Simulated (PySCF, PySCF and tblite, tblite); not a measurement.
# C7H12O: conformers and averaged spectra, part 4 of 4

PySCF and tblite. Atoms count from 0. The steps go on from the part before.

## (19) Couplings, conformer 4: B3LYP/pcSseg-1+pcJ-1

What the job is given:

```
{"job": {"xc": "B3LYP", "basis": {"default": "pcSseg-1", "H": "pcJ-1"}, "nuclei": ["H", "F", "P", "Si", "B"], "kind": "j"}, "charge": 0, "multiplicity": 1}
C      2.682972    -0.290061     0.850034
C      1.355415    -0.219566     0.741911
C      0.617866     0.080571    -0.531475
C     -0.208990     1.374569    -0.431509
C     -1.470879     1.176286     0.394599
O     -2.257960     0.124905    -0.101426
C     -1.577732    -1.103081    -0.083330
C     -0.322738    -1.065615    -0.942476
H      3.334606    -0.127954    -0.015667
H      3.169971    -0.511404     1.803673
H      0.750440    -0.390383     1.641261
H      1.374731     0.211109    -1.322645
H      0.398850     2.189727    -0.007006
H     -0.507661     1.682824    -1.447660
H     -2.097925     2.080028     0.369355
H     -1.212519     0.989830     1.458594
H     -2.282209    -1.860719    -0.458023
H     -1.324813    -1.383637     0.961146
H      0.201654    -2.033411    -0.891021
H     -0.628225    -0.913340    -1.991375
```

Log:

```text
coarse grid: 16128 points
cycle   1  E = -348.9688130829  dE =  8.826e-01  |g| = 6.732e-01  |ddm| = 3.472e+00
cycle   2  E = -348.8762325385  dE =  9.258e-02  |g| = 9.791e-01  |ddm| = 1.634e+00
cycle   3  E = -349.0624726400  dE = -1.862e-01  |g| = 1.261e-01  |ddm| = 1.135e+00
cycle   4  E = -349.0652373848  dE = -2.765e-03  |g| = 4.084e-02  |ddm| = 1.256e-01
cycle   5  E = -349.0656157288  dE = -3.783e-04  |g| = 9.386e-03  |ddm| = 4.271e-02
cycle   6  E = -349.0656319666  dE = -1.624e-05  |g| = 2.969e-03  |ddm| = 1.237e-02
cycle   7  E = -349.0656340696  dE = -2.103e-06  |g| = 5.969e-04  |ddm| = 2.926e-03
final grid: 154128 points
cycle   8  E = -349.1445004417  dE = -8.008e-05  |g| = 7.536e-03  |ddm| = 5.343e-02
cycle   9  E = -349.1444915585  dE =  8.883e-06  |g| = 1.015e-02  |ddm| = 1.282e-02
cycle  10  E = -349.1445132021  dE = -2.164e-05  |g| = 1.242e-03  |ddm| = 7.729e-03
cycle  11  E = -349.1445134790  dE = -2.769e-07  |g| = 3.345e-04  |ddm| = 1.408e-03
cycle  12  E = -349.1445135007  dE = -2.172e-08  |g| = 8.744e-05  |ddm| = 3.611e-04
cycle  13  E = -349.1445135020  dE = -1.265e-09  |g| = 4.433e-05  |ddm| = 9.427e-05
cycle  14  E = -349.1445135025  dE = -4.854e-10  |g| = 8.389e-06  |ddm| = 4.210e-05
converged SCF energy = -349.1445135025

Indirect spin-spin couplings (Hz)
  i      j    bonds     total        FC       PSO       DSO        SD
  8 H    9 H    2      2.405     2.542     3.244    -3.381         -
  8 H   10 H    3     17.428    18.315     2.148    -3.035         -
  8 H   11 H    4     -0.379    -0.610    -1.679     1.910         -
  8 H   13 H    5     -0.308    -0.211     0.473    -0.570         -
  8 H   19 H    5     -0.307    -0.209     0.480    -0.578         -
  9 H   10 H    3     11.199    11.633    -0.077    -0.357         -
  9 H   11 H    4     -0.398    -0.067     1.185    -1.516         -
 10 H   11 H    3     12.058    12.472     2.161    -2.575         -
 10 H   12 H    4     -0.197    -0.171     0.041    -0.067         -
 10 H   13 H    4     -0.552    -0.324     1.398    -1.626         -
 10 H   15 H    5      0.403    -0.052    -2.354     2.809         -
 10 H   17 H    5      0.392    -0.066    -2.373     2.832         -
 10 H   18 H    4     -0.192    -0.171     0.011    -0.032         -
 10 H   19 H    4     -0.553    -0.326     1.396    -1.623         -
 11 H   12 H    3      2.372     2.431     0.240    -0.299         -
 11 H   13 H    3      5.748     5.674    -0.413     0.487         -
 11 H   14 H    4      0.589     0.792     1.409    -1.612         -
 11 H   15 H    4     -0.865    -0.640     1.359    -1.584         -
 11 H   16 H    4      0.586     0.789     1.408    -1.611         -
 11 H   17 H    4     -0.865    -0.640     1.359    -1.584         -
 11 H   18 H    3      2.365     2.425     0.242    -0.302         -
 11 H   19 H    3      5.729     5.655    -0.414     0.488         -
 12 H   13 H    2    -14.797   -14.816     1.793    -1.774         -
 12 H   14 H    3      1.783     1.842     0.217    -0.276         -
 12 H   15 H    3      2.413     2.397    -0.059     0.075         -
 12 H   16 H    5      0.588     0.879     1.553    -1.844         -
 12 H   17 H    5     -0.236    -0.042     0.903    -1.098         -
 12 H   18 H    4      1.873     2.101     1.526    -1.754         -
 12 H   19 H    4     -0.457    -0.250     1.284    -1.490         -
 13 H   14 H    3      5.677     5.693    -0.058     0.042         -
 13 H   15 H    3     14.082    14.479     2.150    -2.547         -
 13 H   17 H    5     -0.307    -0.028     1.341    -1.619         -
 13 H   18 H    4     -0.459    -0.253     1.284    -1.490         -
 14 H   15 H    2    -13.493   -13.417     1.592    -1.667         -
 14 H   16 H    4      0.188     0.481     1.731    -2.024         -
 14 H   17 H    4     -0.726    -0.429     1.418    -1.715         -
 14 H   18 H    5      0.590     0.882     1.554    -1.845         -
 15 H   16 H    4     -0.727    -0.430     1.419    -1.716         -
 15 H   17 H    4      0.338     0.078    -1.616     1.876         -
 15 H   18 H    5     -0.236    -0.042     0.902    -1.096         -
 15 H   19 H    5     -0.307    -0.028     1.340    -1.619         -
 16 H   17 H    2    -13.517   -13.442     1.590    -1.666         -
 16 H   18 H    3      1.779     1.838     0.217    -0.277         -
 16 H   19 H    3      5.693     5.709    -0.061     0.045         -
 17 H   18 H    3      2.420     2.404    -0.059     0.076         -
 17 H   19 H    3     14.064    14.460     2.149    -2.546         -
 18 H   19 H    2    -14.811   -14.830     1.793    -1.775         -
```

Run time: 57 s. Hardware: 1 thread of Arm Neoverse V2, shared host; peak memory 1.1 GiB.

This run: HOMO -6.92 eV, LUMO 0.02 eV; dipole 1.12 D.

## (20) The ensemble: properties at PBE0/pcSseg-1

What the job is given:

```
{"job": {"study": "conf", "smiles": "C=CC1CCOCC1", "search": {"seed": 1788, "n_embed": 90, "ff_keep": 18, "window": 4.0, "nmax": 5, "temps": [220, 260, 298.15, 340, 380], "t_ref": 298.15, "order": 0.0005, "geom": true}, "level": {"nmr": {"xc": "PBE0", "basis": "pcSseg-1"}, "sp": {"xc": "PBE0", "basis": "def2-TZVP"}, "j": {"xc": "B3LYP", "basis": {"default": "pcSseg-1", "H": "pcJ-1"}, "nuclei": ["H", "F", "P", "Si", "B"], "top": 4}}, "kind": "conf"}, "charge": 0, "multiplicity": 1}
C      2.994933    -0.129486     0.311096
C      1.877546    -0.141678    -0.416351
C      0.488329    -0.009878     0.124895
C     -0.362327    -1.251404    -0.167955
C     -1.793923    -1.045949     0.301701
O     -2.374721     0.096055    -0.268842
C     -1.673592     1.268725     0.049199
C     -0.233400     1.220900    -0.436479
H      2.963460    -0.015962     1.400144
H      3.980911    -0.232155    -0.149912
H      1.950671    -0.257925    -1.506763
H      0.554445     0.105630     1.223283
H     -0.366830    -1.442303    -1.255365
H      0.073803    -2.139915     0.316558
H     -1.813726    -0.970241     1.410420
H     -2.428620    -1.899098     0.018797
H     -1.689324     1.436208     1.147838
H     -2.220056     2.101611    -0.418250
H     -0.229413     1.174658    -1.539429
H      0.296685     2.142882    -0.147620
```

Log:

```text
conformer  sym    E(xTB)   E(DFT)   G(298.15 K)  weight  dipole/D
    1     Cs      0.000    0.000    0.000   0.4969    0.988
    2     C1      0.864    0.301    0.030   0.4724    1.146
    3     C1      1.780    2.118    2.007   0.0168    1.270
    4     Cs      1.511    2.017    2.117   0.0140    1.028

mean shielding (ppm) by class
class atoms           220 K      260 K   298.15 K      340 K      380 K
  0 C  0             64.375     64.423     64.444     64.449     64.442
  1 C  1             31.333     31.396     31.455     31.519     31.578
  2 C  2            141.901    142.108     142.28     142.45    142.597
  3 C  3,7           150.47    150.552     150.62    150.686    150.743
  4 C  4,6          115.649    115.675    115.716    115.774    115.838
  5 O  5            286.544    286.459    286.414    286.394    286.393
  6 H  8              25.99     25.994     25.997     25.999       26.0
  7 H  9             26.042     26.036     26.031     26.025      26.02
  8 H  10            25.305     25.292     25.281      25.27     25.261
  9 H  11            29.518     29.511     29.503     29.494     29.484
 10 H  12,18         30.021     30.024     30.026     30.028      30.03
 11 H  13,19         30.081      30.07     30.059     30.047     30.035
 12 H  14,16         28.039     28.036     28.032     28.027     28.021
 13 H  15,17          27.36     27.362     27.366     27.371     27.377
```

It took 7.7 min on 1 thread of Arm Neoverse V2, shared host. This counts the runs that the step sums up.

The search (ETKDG and KDG, MMFF94s, GFN2-xTB) embedded 90 structures, kept 9 distinct ones after the force field and 8 after xTB; 4 were carried on (window 4.0 kcal/mol at the search's own energies). Energies: PBE0/def2-TZVP with D3(BJ).

Conformer by conformer (298 K):

```
no.  group  mirror pair  ΔE xTB  ΔE DFT    ΔG  weight (%)  μ (D)  C0–C1–C2–C3 (°)     A, B, C (GHz)
  1     Cs           no    0.00    0.00  0.00        49.7   0.99             -118  4.42, 1.33, 1.11
  2     C1          yes    0.86    0.30  0.03        47.2   1.15              123  4.21, 1.43, 1.16
  3     C1          yes    1.78    2.12  2.01         1.7   1.27              -10  3.14, 1.76, 1.50
  4     Cs           no    1.51    2.02  2.12         1.4   1.03             -118  3.70, 1.50, 1.30
```

Energies in kcal/mol. ΔG holds xTB vibrations and rotation, symmetry numbers and mirror pairs.

Weights (%) by temperature:

```
no.  220 K  260 K  298 K  340 K  380 K
  1   56.2   52.5   49.7   47.1   44.9
  2   42.9   45.6   47.2   48.4   49.0
  3    0.5    1.0    1.7    2.5    3.4
  4    0.4    0.9    1.4    2.0    2.7
```

How the weights hang on the way they are made:

```
                                  scheme    1   2   3   4  mean μ (D)
                         DFT free energy   50  47   2   1        1.07
            DFT energy, symmetry counted   44  52   2   1        1.08
                        DFT energy alone   60  36   2   2        1.05
            xTB energy, symmetry counted   61  28   6   5        1.05
                         xTB free energy   67  25   4   4        1.04
                   lowest conformer only  100   0   0   0        0.99
                           equal weights   25  25  25  25        1.11
conformers found from three starts alone   97   0   0   3        0.99
```

Shifts against references run at the same level (1H TMS 31.27, 17O H2O 334.6, 13C TMS 184.4 ppm of shielding), by class of atoms, at 298 K:

```
   atoms                         environment  no. 1  no. 2  no. 3  average
      C1                           alkene CH  153.6  152.5  150.6    153.0
      C0                terminal =CH2 carbon  121.0  118.7  122.9    120.0
  C4, C6                 sp3 CH2 bonded to O   68.5   69.1   63.9     68.7
      C2                      allylic sp3 CH   44.7   39.7   35.2     42.1
  C3, C7                   sp3 CH2 in a ring   34.9   32.8   30.5     33.8
     H10            hydrogen on an alkene CH   5.82   6.14   5.91     5.99
      H8  hydrogen on a terminal =CH2 carbon   5.34   5.20   5.29     5.27
      H9  hydrogen on a terminal =CH2 carbon   5.17   5.29   5.59     5.24
H15, H17  hydrogen on an sp3 CH2 bonded to O   3.89   3.94   3.47     3.90
H14, H16  hydrogen on an sp3 CH2 bonded to O   3.22   3.23   3.50     3.23
     H11       hydrogen on an allylic sp3 CH   1.72   1.78   2.40     1.76
H12, H18    hydrogen on an sp3 CH2 in a ring   1.29   1.19   1.36     1.24
H13, H19    hydrogen on an sp3 CH2 in a ring   1.11   1.27   1.80     1.21
      O5                        ether oxygen   46.5   50.1   44.3     48.1
```

Couplings (Hz, B3LYP/pcSseg-1+pcJ-1; one pair named for each class), from conformers that hold 100 % of the weight:

```
   pair  bonds  no. 1  no. 2  no. 3  average
H12–H13      2  -14.6  -14.4  -15.1    -14.5
H14–H15      2  -13.1  -12.9  -13.0    -13.0
  H8–H9      2    2.1    1.4    1.3      1.8
 H8–H10      3   17.6   18.4   18.7     17.9
H12–H14      3   13.1   13.1    1.9     12.8
H11–H12      3   12.5   12.8    2.3     12.3
 H9–H10      3   11.2   12.0   12.2     11.6
H10–H11      3   10.4    4.5    3.6      7.5
H12–H15      3    5.3    5.2    2.4      5.1
H11–H13      3    4.3    3.9    6.4      4.2
H13–H14      3    2.4    2.4    5.4      2.5
H13–H19      4    1.8    2.0    0.0      1.8
 H8–H11      4   -0.4   -3.1   -3.8     -1.7
 H9–H11      4   -0.4   -3.1   -3.9     -1.7
H14–H17      4   -0.8   -0.8   -0.7     -0.8
H12–H19      4   -0.6   -0.6   -0.4     -0.6
H11–H15      4   -0.6   -0.5   -1.0     -0.5
```

Effective distances for nuclear Overhauser effects, ⟨r⁻⁶⟩^(−1/6) over all pairs of two classes (Å): H8···H9 1.86; H12···H13 1.99; H14···H15 2.00; H9···H10 2.43; H11···H13 2.47; H11···H14 2.60; H8···H11 2.66; H10···H11 2.70.

## (21) Results

The summary covers parts 1 to 4.

```
                           quantity                                                value
                         conformers  4; the first in weight is no. 1 (Cs), 50 % at 298 K
            root-mean-square dipole                                               1.07 D
averaged 13C shifts (PBE0/pcSseg-1)                   153.0, 120.0, 68.7, 42.1, 33.8 ppm
 averaged 1H shifts (PBE0/pcSseg-1)   5.99, 5.27, 5.24, 3.90, 3.23, 1.76, 1.24, 1.21 ppm
```

**Reading.** At 298 K conformer 1 holds 50 % of the ensemble (56 % at 220 K, 45 % at 380 K). Among conformers over 5 %, C2 differs by 5.0 ppm, while the average moves by 0.7 ppm from 220 to 380 K. Among vicinal couplings, H12–H14 differs most between the conformers listed (13.1 for no. 1, 13.1 for no. 2, 1.9 for no. 3; average 12.8 Hz).
